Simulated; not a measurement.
# ClGeH4NOS: geometry optimisation

The task: find the minimum of ClGeH4NOS nearest to the start.

Program: an electronic-structure code. Level of theory: RKS PBE0-D4/def2-SVPD. These are calculated values, not measurements.

1 further run of the same task is left out (set aside as unsound or not needed).

## Step 1: Starting geometry

SMILES `[NH2][Ge]([OH])([SH])[Cl]`, 9 atoms, charge 0, spin multiplicity 1.

Atoms are counted from 1 here; the program's logs count them from 0.

Bond lengths: N1–Ge2 1.830 Å, N1–H6 1.023 Å, N1–H7 1.023 Å, Ge2–O3 1.807 Å, Ge2–S4 2.230 Å, Ge2–Cl5 2.170 Å, O3–H8 0.975 Å, S4–H9 1.364 Å. Angles: Ge2–N1–H6 115.9°, Ge2–N1–H7 114.3°, H6–N1–H7 110.4°, N1–Ge2–O3 119.6°, N1–Ge2–S4 105.4°, N1–Ge2–Cl5 105.5°, O3–Ge2–S4 109.8°, O3–Ge2–Cl5 101.4°, S4–Ge2–Cl5 115.5°, Ge2–O3–H8 111.5°, Ge2–S4–H9 92.8°.

As a file:

```xyz
9
ClGeH4NOS
N    -0.5265    1.3692   -0.8247
Ge    0.2663   -0.1588   -0.2034
O     1.0782   -0.1491    1.4107
S    -1.3337   -1.7118   -0.2362
Cl    1.9475   -0.5190   -1.5279
H    -1.2883    1.7413   -0.2522
H     0.1309    2.1137   -1.0717
H     0.4292   -0.1682    2.1378
H    -0.6153   -2.5636    0.5505
```

## Step 2: Relaxation

Input file input.yaml:

```yaml
crystal:
  periodic: [false, false, false]
  atoms:
    - { symbol: "N", position_ang: [-0.526461, 1.369159, -0.824651] }
    - { symbol: Ge, position_ang: [0.266303, -0.158823, -0.203444] }
    - { symbol: O, position_ang: [1.078216, -0.149088, 1.41067] }
    - { symbol: S, position_ang: [-1.33366, -1.711786, -0.236189] }
    - { symbol: Cl, position_ang: [1.947533, -0.51901, -1.527888] }
    - { symbol: H, position_ang: [-1.288274, 1.741264, -0.25216] }
    - { symbol: H, position_ang: [0.130898, 2.11368, -1.071697] }
    - { symbol: H, position_ang: [0.429221, -0.168199, 2.137771] }
    - { symbol: H, position_ang: [-0.615276, -2.563598, 0.550488] }
basis:
  gaussian: { orbitals: def2-SVPD }
hamiltonian:
  xc: pbe0
  dispersion: d4
output:
  forces: true
relax:
  f_tol: 0.003
  max_steps: 120
```

Run with:

```
$ dft run input.yaml --threads 1 --pin off --max-ram 2560MiB --backend cpu --events-out ev --progress --plain --runs-dir out
```

The log of the run:

```text
Warning: RAYON_NUM_THREADS=1 ignored (pool sized by the plan → 1); use --threads N
The last accepted step is kept in <dir> (removed where the run ends without a failure and the disk answers)
Engine: dft, aarch64-unknown-linux-gnu
Functional definition: PBE0
  parameter a = 0.25
  parameter kappa = 0.804
  parameter beta = 0.06672455060314922
  exchange = (1 - a)*pbe_x(kappa = kappa, mu = beta*pi^2/3) + a*exact_x
  correlation = pbe_c(beta = beta)
1682 factors; integrals over basis functions are off by at most 3.3e-4 eV
mean field evaluation 1: about -83437.3351 eV, gradient 7.0e1 eV
mean field evaluation 2: about -83420.4700 eV, gradient 1.1e2 eV
mean field evaluation 4: about -83446.3202 eV, gradient 7.0e0 eV
mean field evaluation 8: about -83446.4313 eV, gradient 2.9e-1 eV
mean field evaluation 16: about -83446.4315 eV, gradient 2.4e-5 eV
mean field -83446.43149941 eV, -3066.5997955806 hartree, gradient 2.3e-5 eV, S^2 0.000000; 0 other end points of the search recorded, 0 dependent functions left out
the calculation of the forces begins
reference -83446.43154267 eV, -3066.5997971705 hartree; 42, 42 occupied and 125, 125 virtual orbitals, 1682 factors
relax step   1: F+E_penalty+E_count = -83446.65603798 eV  Δ(F+E_penalty+E_count) = +0.000e0 eV  max|allowed force component| = 7.310e-1 eV/Å  Δτ_max = 0.0000 Å  (28 SCF iters, accepted)
these checks for a lower state are left out or cut short: starts, cluster_reference, orbital_swaps, neighbouring_geometries, increment
1682 factors; integrals over basis functions are off by at most 3.1e-4 eV
mean field -83446.45805813 eV, -3066.6007715955 hartree, gradient 9.1e-6 eV, S^2 0.000000; 0 other end points of the search recorded, 0 dependent functions left out
the calculation of the forces begins
reference -83446.45810120 eV, -3066.6007731783 hartree; 42, 42 occupied and 125, 125 virtual orbitals, 1682 factors
relax step   2: F+E_penalty+E_count = -83446.68432003 eV  Δ(F+E_penalty+E_count) = -2.828e-2 eV  max|allowed force component| = 2.655e-1 eV/Å  Δτ_max = 0.0297 Å  (30 SCF iters, accepted)
these checks for a lower state are left out or cut short: starts, cluster_reference, orbital_swaps, neighbouring_geometries, increment
1682 factors; integrals over basis functions are off by at most 3.2e-4 eV
mean field -83446.45980702 eV, -3066.6008358662 hartree, gradient 8.3e-6 eV, S^2 0.000000; 0 other end points of the search recorded, 0 dependent functions left out
the calculation of the forces begins
reference -83446.45984999 eV, -3066.6008374452 hartree; 42, 42 occupied and 125, 125 virtual orbitals, 1682 factors
relax step   3: F+E_penalty+E_count = -83446.68706782 eV  Δ(F+E_penalty+E_count) = -2.748e-3 eV  max|allowed force component| = 9.701e-2 eV/Å  Δτ_max = 0.0483 Å  (30 SCF iters, accepted)
these checks for a lower state are left out or cut short: starts, cluster_reference, orbital_swaps, neighbouring_geometries, increment
1682 factors; integrals over basis functions are off by at most 3.2e-4 eV
mean field evaluation 32: about -83446.3237 eV, gradient 9.4e0 eV
mean field -83446.45072746 eV, -3066.6005021984 hartree, gradient 8.0e-6 eV, S^2 0.000000; 0 other end points of the search recorded, 0 dependent functions left out
the calculation of the forces begins
reference -83446.45077052 eV, -3066.6005037807 hartree; 42, 42 occupied and 125, 125 virtual orbitals, 1682 factors
relax step   4: F+E_penalty+E_count = -83446.67805842 eV  Δ(F+E_penalty+E_count) = +9.009e-3 eV  max|allowed force component| = 8.060e-1 eV/Å  Δτ_max = 0.0933 Å  (30 SCF iters, rejected (line search))
these checks for a lower state are left out or cut short: starts, cluster_reference, orbital_swaps, neighbouring_geometries, increment
1682 factors; integrals over basis functions are off by at most 3.2e-4 eV
mean field -83446.46353703 eV, -3066.6009729415 hartree, gradient 8.9e-5 eV, S^2 0.000000; 0 other end points of the search recorded, 0 dependent functions left out
the calculation of the forces begins
reference -83446.46358007 eV, -3066.6009745231 hartree; 42, 42 occupied and 125, 125 virtual orbitals, 1682 factors
relax step   5: F+E_penalty+E_count = -83446.69049909 eV  Δ(F+E_penalty+E_count) = -3.431e-3 eV  max|allowed force component| = 7.176e-2 eV/Å  Δτ_max = 0.0364 Å  (27 SCF iters, accepted)
these checks for a lower state are left out or cut short: starts, cluster_reference, orbital_swaps, neighbouring_geometries, increment
1682 factors; integrals over basis functions are off by at most 3.2e-4 eV
mean field -83446.46381253 eV, -3066.6009830658 hartree, gradient 9.0e-5 eV, S^2 0.000000; 0 other end points of the search recorded, 0 dependent functions left out
the calculation of the forces begins
reference -83446.46385556 eV, -3066.6009846471 hartree; 42, 42 occupied and 125, 125 virtual orbitals, 1682 factors
relax step   6: F+E_penalty+E_count = -83446.69079772 eV  Δ(F+E_penalty+E_count) = -2.986e-4 eV  max|allowed force component| = 9.396e-2 eV/Å  Δτ_max = 0.0352 Å  (27 SCF iters, accepted)
these checks for a lower state are left out or cut short: starts, cluster_reference, orbital_swaps, neighbouring_geometries, increment
1682 factors; integrals over basis functions are off by at most 3.2e-4 eV
mean field -83446.46427424 eV, -3066.6010000334 hartree, gradient 8.7e-5 eV, S^2 0.000000; 0 other end points of the search recorded, 0 dependent functions left out
the calculation of the forces begins
reference -83446.46431728 eV, -3066.6010016150 hartree; 42, 42 occupied and 125, 125 virtual orbitals, 1682 factors
relax step   7: F+E_penalty+E_count = -83446.69117963 eV  Δ(F+E_penalty+E_count) = -3.819e-4 eV  max|allowed force component| = 5.816e-2 eV/Å  Δτ_max = 0.0143 Å  (28 SCF iters, accepted)
these checks for a lower state are left out or cut short: starts, cluster_reference, orbital_swaps, neighbouring_geometries, increment
1682 factors; integrals over basis functions are off by at most 3.2e-4 eV
mean field -83446.46443262 eV, -3066.6010058538 hartree, gradient 8.7e-5 eV, S^2 0.000000; 0 other end points of the search recorded, 0 dependent functions left out
the calculation of the forces begins
reference -83446.46447565 eV, -3066.6010074351 hartree; 42, 42 occupied and 125, 125 virtual orbitals, 1682 factors
relax step   8: F+E_penalty+E_count = -83446.69132185 eV  Δ(F+E_penalty+E_count) = -1.422e-4 eV  max|allowed force component| = 1.648e-2 eV/Å  Δτ_max = 0.0089 Å  (28 SCF iters, accepted)
these checks for a lower state are left out or cut short: starts, cluster_reference, orbital_swaps, neighbouring_geometries, increment
1682 factors; integrals over basis functions are off by at most 3.2e-4 eV
mean field -83446.46453519 eV, -3066.6010096229 hartree, gradient 8.7e-5 eV, S^2 0.000000; 0 other end points of the search recorded, 0 dependent functions left out
the calculation of the forces begins
reference -83446.46457820 eV, -3066.6010112037 hartree; 42, 42 occupied and 125, 125 virtual orbitals, 1682 factors
relax step   9: F+E_penalty+E_count = -83446.69139182 eV  Δ(F+E_penalty+E_count) = -6.997e-5 eV  max|allowed force component| = 1.745e-2 eV/Å  Δτ_max = 0.0124 Å  (27 SCF iters, accepted)
these checks for a lower state are left out or cut short: starts, cluster_reference, orbital_swaps, neighbouring_geometries, increment
1682 factors; integrals over basis functions are off by at most 3.2e-4 eV
mean field evaluation 64: about -83446.4481 eV, gradient 8.7e-1 eV
mean field -83446.46453091 eV, -3066.6010094657 hartree, gradient 8.7e-5 eV, S^2 0.000000; 0 other end points of the search recorded, 0 dependent functions left out
the calculation of the forces begins
reference -83446.46457391 eV, -3066.6010110460 hartree; 42, 42 occupied and 125, 125 virtual orbitals, 1682 factors
relax step  10: F+E_penalty+E_count = -83446.69144901 eV  Δ(F+E_penalty+E_count) = -5.718e-5 eV  max|allowed force component| = 9.701e-3 eV/Å  Δτ_max = 0.0065 Å  (28 SCF iters, accepted)
these checks for a lower state are left out or cut short: starts, cluster_reference, orbital_swaps, neighbouring_geometries, increment
1682 factors; integrals over basis functions are off by at most 3.2e-4 eV
mean field -83446.46457779 eV, -3066.6010111885 hartree, gradient 8.7e-5 eV, S^2 0.000000; 0 other end points of the search recorded, 0 dependent functions left out
the calculation of the forces begins
reference -83446.46462078 eV, -3066.6010127686 hartree; 42, 42 occupied and 125, 125 virtual orbitals, 1682 factors
relax step  11: F+E_penalty+E_count = -83446.69149025 eV  Δ(F+E_penalty+E_count) = -4.124e-5 eV  max|allowed force component| = 1.956e-2 eV/Å  Δτ_max = 0.0164 Å  (27 SCF iters, accepted)
these checks for a lower state are left out or cut short: starts, cluster_reference, orbital_swaps, neighbouring_geometries, increment
1682 factors; integrals over basis functions are off by at most 3.2e-4 eV
mean field -83446.46459728 eV, -3066.6010119047 hartree, gradient 1.1e-5 eV, S^2 0.000000; 0 other end points of the search recorded, 0 dependent functions left out
the calculation of the forces begins
reference -83446.46464027 eV, -3066.6010134845 hartree; 42, 42 occupied and 125, 125 virtual orbitals, 1682 factors
relax step  12: F+E_penalty+E_count = -83446.69150536 eV  Δ(F+E_penalty+E_count) = -1.511e-5 eV  max|allowed force component| = 9.898e-3 eV/Å  Δτ_max = 0.0055 Å  (25 SCF iters, accepted)
these checks for a lower state are left out or cut short: starts, cluster_reference, orbital_swaps, neighbouring_geometries, increment
1682 factors; integrals over basis functions are off by at most 3.2e-4 eV
mean field -83446.46461034 eV, -3066.6010123848 hartree, gradient 1.2e-5 eV, S^2 0.000000; 0 other end points of the search recorded, 0 dependent functions left out
the calculation of the forces begins
reference -83446.46465332 eV, -3066.6010139644 hartree; 42, 42 occupied and 125, 125 virtual orbitals, 1682 factors
relax step  13: F+E_penalty+E_count = -83446.69151302 eV  Δ(F+E_penalty+E_count) = -7.656e-6 eV  max|allowed force component| = 2.586e-3 eV/Å  Δτ_max = 0.0028 Å  (24 SCF iters, accepted)
1682 factors; integrals over basis functions are off by at most 3.2e-4 eV
mean field evaluation 96: about -83446.4646 eV, gradient 1.3e-1 eV
mean field -83446.46461034 eV, -3066.6010123848 hartree, gradient 1.2e-5 eV, S^2 0.000000; 1 other end points of the search recorded, 0 dependent functions left out
the calculation of the forces begins
reference -83446.46465332 eV, -3066.6010139644 hartree; 42, 42 occupied and 125, 125 virtual orbitals, 1682 factors
Total energy: -83446.69155600 eV, -3066.6093524841 hartree
Atom 0 at    -0.494957     1.364533    -0.778450 Å, force     0.000328     0.000850    -0.000799 eV/Å
Atom 1 at     0.271973    -0.165323    -0.206233 Å, force    -0.000264    -0.001320     0.002586 eV/Å
Atom 2 at     1.067965    -0.183338     1.384053 Å, force     0.001641    -0.000222    -0.002398 eV/Å
Atom 3 at    -1.316754    -1.696315    -0.253315 Å, force    -0.000211     0.000409    -0.000906 eV/Å
Atom 4 at     1.933434    -0.538091    -1.516846 Å, force     0.000129    -0.000109    -0.000320 eV/Å
Atom 5 at    -1.319065     1.692069    -0.289489 Å, force    -0.000099    -0.000433     0.000347 eV/Å
Atom 6 at     0.121652     2.128037    -1.028904 Å, force    -0.000349    -0.000024    -0.000037 eV/Å
Atom 7 at     0.453430    -0.109527     2.121389 Å, force    -0.001648     0.000258     0.001286 eV/Å
Atom 8 at    -0.629178    -2.538444     0.550696 Å, force     0.000473     0.000592     0.000241 eV/Å
Dipole moment:    -0.403959     0.290828     0.390844 e Å
```

It took 3.6 min on 1 thread of Arm Neoverse V2, shared host; peak memory 0.52 GiB.

Step by step: (the energy doesn't fall at every step)

```csv
step,energy from step 1 (eV),largest force component (eV/Å)
1,0.0000,0.7310
2,-0.0283,0.2655
3,-0.0310,0.0970
4,-0.0220,0.8060
5,-0.0345,0.0718
6,-0.0348,0.0940
7,-0.0351,0.0582
8,-0.0353,0.0165
9,-0.0354,0.0175
10,-0.0354,0.0097
11,-0.0355,0.0196
12,-0.0355,0.0099
13,-0.0355,0.0026
```

Distances of close pairs at the start and the end, largest changes first:

```csv
bond,before (Å),after (Å),change (Å)
Ge2–O3,1.807,1.778,-0.028
N1–Ge2,1.830,1.804,-0.026
Ge2–S4,2.230,2.207,-0.023
Ge2–Cl5,2.170,2.149,-0.022
O3–H8,0.975,0.963,-0.012
S4–H9,1.364,1.352,-0.012
N1–H7,1.023,1.013,-0.011
N1–H6,1.023,1.013,-0.010
```

## Step 3: Results

| quantity | value |
| --- | --- |
| energy gained | 0.0355 eV |
| root mean square move | 0.046 Å |
| dipole moment | 3.04 D |

What this shows: Bond lengths: N1–Ge2 1.804 Å, N1–H6 1.013 Å, N1–H7 1.013 Å, Ge2–O3 1.778 Å, Ge2–S4 2.207 Å, Ge2–Cl5 2.149 Å, O3–H8 0.963 Å, S4–H9 1.352 Å. Angles: Ge2–N1–H6 117.8°, Ge2–N1–H7 117.3°, H6–N1–H7 111.8°, N1–Ge2–O3 118.8°, N1–Ge2–S4 106.0°, N1–Ge2–Cl5 106.4°, O3–Ge2–S4 109.5°, O3–Ge2–Cl5 101.4°, S4–Ge2–Cl5 115.0°, Ge2–O3–H8 113.5°, Ge2–S4–H9 93.1°. No frequencies were computed here.
